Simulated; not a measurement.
# TePdSe: element swaps in one structure

Computed with an electronic-structure code (DFT PBEsol, scalar-relativistic, plane waves, PAW, unless a step's input says otherwise).

**1. The structure to begin with**

It takes space group P3m1 (No. 156, trigonal). Conventional cell: a = 3.927 Å, b = 3.927 Å, c = 5.029 Å, α = 90.00°, β = 90.00°, γ = 120.00°. Around Te (site symmetry 3m) lie 3 Pd at 2.66 Å. Pd (site symmetry 3m) has 3 Se at 2.60 Å and 3 Te at 2.66 Å as nearest neighbours. Se (site symmetry 3m) has 3 Pd at 2.60 Å as nearest neighbours.

As a file:

```
Te Pd Se
1.0
     3.92744    0.00000    0.00000
    -1.96372    3.40126    0.00000
     0.00000    0.00000    5.02889
Te Pd Se
1 1 1
Cartesian
  0.0000 0.0000 3.6739
  0.0000 2.2675 0.0448
  1.9637 1.1338 1.3102
```

Source of the structure: the Materials Project (structure only). Such an entry need not be the stable form.

(A quick probe on a coarse mesh, which set the mesh and smearing, is not shown.)

**3. Relaxing cell and atoms**

input.yaml

```yaml
crystal:
  lattice:
    - [3.9274424298, 0.0, 0.0]
    - [-1.9637212149, 3.4012649161, 0.0]
    - [0.0, 0.0, 5.02889425]
  atoms:
    - { symbol: Te, position: [0.0, 0.0, 0.73054879] }
    - { symbol: Pd, position: [0.33333333, 0.66666667, 0.00891063] }
    - { symbol: Se, position: [0.66666667, 0.33333333, 0.26054058] }
basis:
  ecutwfc: 420
kpoints:
  mp_grid: { grid: [12, 12, 8] }
hamiltonian:
  xc: pbesol
scf:
  occupations: { method: gaussian, width: 0.1 }
output:
  forces: true
  stress: true
  eigenvalues: true
relax:
  adjacent_minimum: "off"
  f_tol: 0.005
  max_steps: 80
  cell: { stress_tol: 0.05 }
```

Q: Estimate wall time and peak memory on 1 thread of an Arm CPU, shared host.

About 5.9 min, with a peak of 0.57 GiB.
